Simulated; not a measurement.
# FeSi (Pm-3m): energies of magnetic orders, part 2 of 2

Aim: at the geometry relaxed with parallel moments, start FeSi (Pm-3m) in several magnetic orders and compare their energies.

DFT r²SCAN, scalar-relativistic, plane waves, PAW. Earlier steps stand in the parts before.

## Step 6: Ferromagnetic, larger cell

Input file input.yaml:

```yaml
crystal:
  lattice:
    - [2.7270295647, 0.0, 0.0]
    - [0.0, 2.7270295647, 0.0]
    - [0.0, 0.0, 5.4540591294]
  atoms:
    - { symbol: Fe, position: [0.0, 0.0, 0.0], spin: 2.5 }
    - { symbol: Si, position: [0.5, 0.5, 0.25] }
    - { symbol: Fe, position: [0.0, 0.0, 0.5], spin: 2.5 }
    - { symbol: Si, position: [0.5, 0.5, 0.75] }
basis:
  ecutwfc: 500
  ecutrho_ratio: 4
kpoints:
  mp_grid: { grid: [12, 12, 6] }
hamiltonian:
  xc: r2scan
scf:
  occupations: { method: gaussian, width: 0.05 }
  lower_state_search: "off"
output:
  forces: true
  stress: true
  eigenvalues: true
  populations: true
magnetization:
  spin_polarized: true
```

Run with:

```bash
$ dft run input.yaml --threads 2 --pin off --max-ram 5120MiB --backend cpu --events-out ev --progress --plain --runs-dir out
```

Output, shortened:

```text
Warning: RAYON_NUM_THREADS=2 ignored (pool sized by the plan → 2); use --threads N
[...]
Pseudopotentials: kind: paw
Pseudopotential: Fe, paw, valence charge 16, recommended cutoff 500 eV (meta_gga), Fe.paw
Pseudopotential: Si, paw, valence charge 4, recommended cutoff 500 eV (meta_gga), Si.paw
Functional definition: r2SCAN
[...]
Crystal: 4 atoms, lattice volume = 40.560 Å³
Basis set: ecut = 500 eV, 983 PW (Γ), exchange–correlation on 80×80×160 points (64 copies of the dense FFT grid, shifted against one another)
Bands: 27, of which v1, the nominal top of the filled ones, is band 20 counted from 1 (19 counted from 0)
Symmetry: 32 space group operations
Space group: Pm-3m (ITA 221), of the structure as read, at distance tolerance 3.4e-5 Å
Magnetic group: BNS 221.92 (UNI 1594), of the structure as read, at distance tolerance 3.4e-5 Å
k-points: 112 of 864
[...]
Starting moments: Σ|m| = 5 μB on 2 of 4 sites
[...]
WARN: the starting moments were not kept: the SCF closed with an absolute magnetisation of 9.4e-6 μB, where they sum to 5 μB in size (2 sites). That is at most 0.1 of that sum. Measured as dr2_m measures the in/out step, that magnetisation stands 1.6e-11 eV from none, at or under the [...]
Per-site moments (μB) at R_I (Å): [(-9.548294401327493e-7, 0.9741917129593355), (-1.2219706552133738e-6, 0.9741917129593355), (-9.548294401327493e-7, 0.9741917129593355), (-1.2219706552133738e-6, 0.9741917129593355)]
Free energy (F): -10250.995520 eV
[...]
E sigma→0 (E₀):  -10250.995047 eV
Entropy (-TS):   -0.000945 eV (-0.236 meV/atom)
Fermi energy:    19.195827 eV
[...]
--- Forces (eV/Å), atoms counted from 1 ---
  atom   1  Fe     0.00000000    -0.00000000     0.00000000
  atom   2  Si     0.00000000     0.00000000     0.00000000
  atom   3  Fe     0.00000000     0.00000000    -0.00000000
  atom   4  Si     0.00000000     0.00000000     0.00000000
[...]
--- Stress (GPa, compression-positive) ---
        0.097860       0.000000       0.000000
        0.000000       0.097860       0.000000
        0.000000       0.000000       0.097860
  P = ⅓ Tr σ = 0.0979 GPa (0.979 kbar)
--- Band table (eV; the first three rows and the last of 224) ---
[... band rows left out ...]
[...]
--- Löwdin populations: 4 sites ---
  site symbol       q [e]    m [muB]
     0     Fe     15.8447    -0.0000
     1     Si      3.8485    -0.0000
     2     Fe     15.8447    -0.0000
     3     Si      3.8485    -0.0000
  spilling = 0.015340 (of n_electrons = 40.000000)
```

It took 52 s on 2 threads of Arm Neoverse V1, shared host; peak memory 0.55 GiB.

This gives: volume 10.140 Å³/atom, pressure 0.10 GPa, metallic, no moment left.

## Step 7: Antiferromagnetic, propagation vector (0, 0, 1/2)

input.yaml: that of step 6 with these lines changed.

```diff
@@ -8,3 +8,3 @@
     - { symbol: Si, position: [0.5, 0.5, 0.25] }
-    - { symbol: Fe, position: [0.0, 0.0, 0.5], spin: 2.5 }
+    - { symbol: Fe, position: [0.0, 0.0, 0.5], spin: -2.5 }
     - { symbol: Si, position: [0.5, 0.5, 0.75] }
```

Run with:

```bash
$ dft run input.yaml --threads 2 --pin off --max-ram 5120MiB --backend cpu --events-out ev --progress --plain --runs-dir out
```

Output, shortened:

```text
Warning: RAYON_NUM_THREADS=2 ignored (pool sized by the plan → 2); use --threads N
[...]
[... 4 set-up lines as earlier in the session ...]
[...]
Crystal: 4 atoms, lattice volume = 40.560 Å³
Basis set: ecut = 500 eV, 983 PW (Γ), exchange–correlation on 80×80×160 points (64 copies of the dense FFT grid, shifted against one another)
Bands: 27, of which v1, the nominal top of the filled ones, is band 20 counted from 1 (19 counted from 0)
[... 2 set-up lines as earlier in the session ...]
Magnetic group: BNS 123.348 (UNI 1008), of the structure as read, at distance tolerance 3.4e-5 Å
k-points: 112 of 864
[...]
Starting moments: Σ|m| = 5 μB on 2 of 4 sites
Starting magnetic order: antiferromagnet; a translation exchanges its spin sublattices: spin-degenerate at every k-point
[...]
WARN: the starting moments were not kept: the SCF closed with an absolute magnetisation of 2.9e-5 μB, where they sum to 5 μB in size (2 sites). That is at most 0.1 of that sum. Measured as dr2_m measures the in/out step, that magnetisation stands 4.9e-10 eV from none, at or under the [...]
Per-site moments (μB) at R_I (Å): [(-1.116756657785539e-5, 0.9741917129593355), (9.234592631934618e-23, 0.9741917129593355), (1.116756657785539e-5, 0.9741917129593355), (-3.099180651643284e-22, 0.9741917129593355)]
Free energy (F): -10250.995520 eV
[...]
E sigma→0 (E₀):  -10250.995047 eV
Entropy (-TS):   -0.000945 eV (-0.236 meV/atom)
Fermi energy:    19.195829 eV
[...]
--- Forces (eV/Å), atoms counted from 1 ---
  atom   1  Fe     0.00000000     0.00000000     0.00000000
  atom   2  Si     0.00000000     0.00000000    -0.00000000
  atom   3  Fe     0.00000000     0.00000000     0.00000000
  atom   4  Si     0.00000000     0.00000000     0.00000000
[...]
--- Stress (GPa, compression-positive) ---
        0.097795       0.000000       0.000000
        0.000000       0.097795       0.000000
        0.000000       0.000000       0.097860
  P = ⅓ Tr σ = 0.0978 GPa (0.978 kbar)
--- Band table (eV; the first three rows and the last of 224) ---
[... band rows left out ...]
[...]
--- Löwdin populations: 4 sites ---
  site symbol       q [e]    m [muB]
     0     Fe     15.8447    -0.0000
     1     Si      3.8485     0.0000
     2     Fe     15.8447     0.0000
     3     Si      3.8485     0.0000
  spilling = 0.015340 (of n_electrons = 40.000000)
```

Wall time 25 s (2 threads of Arm Neoverse V1, shared host); peak memory 0.55 GiB.

This gives: volume 10.140 Å³/atom, pressure 0.10 GPa, metallic, no moment left.

In this order, neighbours among magnetic atoms: 4 of 6 parallel, 4 of 12 parallel (shell by shell, nearest first).

## Step 8: No spin polarisation

Input file input.yaml:

```yaml
crystal:
  lattice:
    - [2.7270295647, 0.0, 0.0]
    - [0.0, 2.7270295647, 0.0]
    - [0.0, 0.0, 2.7270295647]
  atoms:
    - { symbol: Fe, position: [0.0, 0.0, 0.0] }
    - { symbol: Si, position: [0.5, 0.5, 0.5] }
basis:
  ecutwfc: 500
  ecutrho_ratio: 4
kpoints:
  mp_grid: { grid: [16, 16, 16] }
hamiltonian:
  xc: r2scan
scf:
  occupations: { method: gaussian, width: 0.05 }
output:
  forces: true
  stress: true
  eigenvalues: true
```

Run with:

```bash
$ dft run input.yaml --threads 2 --pin off --max-ram 5120MiB --backend cpu --events-out ev --progress --plain --runs-dir out
```

Output, shortened:

```text
Warning: RAYON_NUM_THREADS=2 ignored (pool sized by the plan → 2); use --threads N
[...]
[... 4 set-up lines as earlier in the session ...]
[...]
Crystal: 2 atoms, lattice volume = 20.280 Å³
Basis set: ecut = 500 eV, 485 PW (Γ), exchange–correlation on 80×80×80 points (64 copies of the dense FFT grid, shifted against one another)
Bands: 14, of which v1, the nominal top of the filled ones, is band 10 counted from 1 (9 counted from 0)
[... 1 set-up line as earlier in the session ...]
Space group: Pm-3m (ITA 221), of the structure as read, at distance tolerance 2.7e-5 Å
k-points: 165 of 4096
[...]
SCF iter   1: F=—  HF=-5125.414293 eV  |F-HF|=—  |Δ(HF+E_count)|=         —  Δρ=1.92e-2  dr2=2.61e-2  dr2_τ=1.01e-1  ethr=1.77e-3  ⟨swp⟩=5.3  Hψ=12059  notcnv=0
[...]
SCF iter   8: F=-5125.497956 eV  HF=-5125.497956 eV  |F-HF|=1.90e-10  |Δ(HF+E_count)|=   2.34e-9  Δρ=1.23e-6  dr2=3.03e-10  dr2_τ=3.51e-11  ethr=2.09e-10  ⟨swp⟩=2.9  Hψ=7392  notcnv=0
[...]
SCF converged after 8 iterations
Free energy (F): -5125.497956 eV
[...]
E sigma→0 (E₀):  -5125.497773 eV
Entropy (-TS):   -0.000366 eV (-0.183 meV/atom)
Fermi energy:    19.209005 eV
[...]
--- Forces (eV/Å), atoms counted from 1 ---
  atom   1  Fe    -0.00000000     0.00000000    -0.00000000
  atom   2  Si     0.00000000     0.00000000     0.00000000
[...]
--- Stress (GPa, compression-positive) ---
        0.036255       0.000000       0.000000
        0.000000       0.036255       0.000000
        0.000000       0.000000       0.036255
  P = ⅓ Tr σ = 0.0363 GPa (0.363 kbar)
--- Band table (eV; the first three rows and the last of 165) ---
  k-point 0: bands = ["-71.5053", "-36.2114", "-36.2114", "-36.2114", "3.5942", "14.9014", "14.9014", "17.9456", "17.9456", "17.9456", "22.5975", "22.5975", "22.5975", "27.4935"]
[...]
```

Wall time 3.6 s (2 threads of Arm Neoverse V1, shared host); peak memory 0.37 GiB.

Result: volume 10.140 Å³/atom, pressure 0.04 GPa, metallic.

## Step 9: Comparison

Orders of one name are numbered as they were run above.

| order | above the lowest (meV/atom) | largest moment (μB) | pressure (GPa) | gap on the mesh (eV) | order kept |
| --- | --- | --- | --- | --- | --- |
| ferromagnetic | 0.0 | 0.00 | 0.0 | 0.00 | no |
| antiferromagnetic, propagation vector (1/2, 1/2, 1/2) | 0.0 | 0.00 | 0.1 | 0.00 | no |
| antiferromagnetic, propagation vector (0, 1/2, 1/2) | 0.0 | 0.00 | 0.0 | 0.00 | no |
| antiferromagnetic, propagation vector (0, 0, 1/2) | 0.0 | 0.00 | 0.1 | 0.00 | no |
| no spin polarisation | 0.0 | 0.00 | 0.0 | 0.00 | yes |

The first row is the run of the earlier session that started with parallel moments (-2562.7489 eV/atom). A larger cell is measured against the parallel state in that same cell where that was run, so that mesh errors cancel.

The work goes on in this order: no spin polarisation, the lowest.

## Step 10: Seeking zero pressure in the chosen order

input.yaml: that of step 8 with these lines changed.

```diff
@@ -21 +21,5 @@
   eigenvalues: true
+relax:
+  f_tol: 0.01
+  max_steps: 30
+  cell: { stress_tol: 0.05 }
```

Run with:

```bash
$ dft run input.yaml --threads 2 --pin off --max-ram 5120MiB --backend cpu --events-out ev --progress --plain --runs-dir out
```

Output, shortened:

```text
Warning: RAYON_NUM_THREADS=2 ignored (pool sized by the plan → 2); use --threads N
[...]
[... 4 set-up lines as earlier in the session ...]
[...]
Crystal: 2 atoms, lattice volume = 20.280 Å³
Basis set: ecut = 500 eV, 485 PW (Γ), exchange–correlation on 80×80×80 points (64 copies of the dense FFT grid, shifted against one another)
Bands: 14, of which v1, the nominal top of the filled ones, is band 10 counted from 1 (9 counted from 0)
[... 2 set-up lines as earlier in the session ...]
k-points: 165 of 4096
[...]
--- Forces (eV/Å), atoms counted from 1 ---
  atom   1  Fe    -0.00000000     0.00000000    -0.00000000
  atom   2  Si     0.00000000     0.00000000     0.00000000
[...]
--- Stress (GPa, compression-positive) ---
        0.036348       0.000000       0.000000
        0.000000       0.036348       0.000000
        0.000000       0.000000       0.036348
  P = ⅓ Tr σ = 0.0363 GPa (0.363 kbar)
--- Band table (eV; the first three rows and the last of 165) ---
  k-point 0: bands = ["-71.5053", "-36.2114", "-36.2114", "-36.2114", "3.5942", "14.9014", "14.9014", "17.9456", "17.9456", "17.9456", "22.5975", "22.5975", "22.5975", "27.4935"]
[...]
--- Relaxed structure (1 steps of the walk, 1 accepted, 1 SCFs on fresh bases) ---
  F+E_penalty+E_count = -5125.49795623 eV   max|allowed force component| = 1.233e-31 eV/Å   (the final SCF, on the basis selected at the relaxed cell)
  cell:  # Å, volume = 20.2801 Å³
    - [2.7270295647, 0.0, 0.0]
    - [0.0, 2.7270295647, 0.0]
    - [0.0, 0.0, 2.7270295647]
  atoms:
    - { symbol: Fe, position: [0.0, 0.0, 0.0] }
    - { symbol: Si, position: [0.5, 0.5, 0.5] }
```

It took 7 s on 2 threads of Arm Neoverse V1, shared host; peak memory 0.39 GiB.

Step by step:

| step | energy from step 1 (meV/atom) | largest force component (eV/Å) | pressure (GPa) | volume (Å³/atom) |
| --- | --- | --- | --- | --- |
| 1 | 0.0 | 0.000 | 0.04 | 10.140 |
| 2 | 0.0 | 0.000 | 0.04 | 10.140 |

Step 1 is the start. Step 2 repeats the geometry before it on a plane-wave basis chosen anew for the final cell, which leaves the energy as it was. The run keeps the 48 symmetry operations that it found, so it can't reach a distortion that breaks them.

In short: volume 10.140 Å³/atom, pressure 0.04 GPa, no gap.

## Step 11: Summary of results

What follows sums up all 2 parts.

| quantity | value |
| --- | --- |
| orders tried | 5 |
| lowest | no spin polarisation |
| largest moment there | 0.00 μB |
| volume in the chosen order | 10.14 Å³/atom at 0.04 GPa |

In words: Of the orders that kept their pattern, the lowest is: no spin polarisation. Where the order wasn't kept, moments died or turned during the run, so that row belongs to another state than the one started. Only these orders were tried, at zero temperature; the one found in experiment may not be among them. A run loses the moments it was seeded with; other starts can end magnetic.
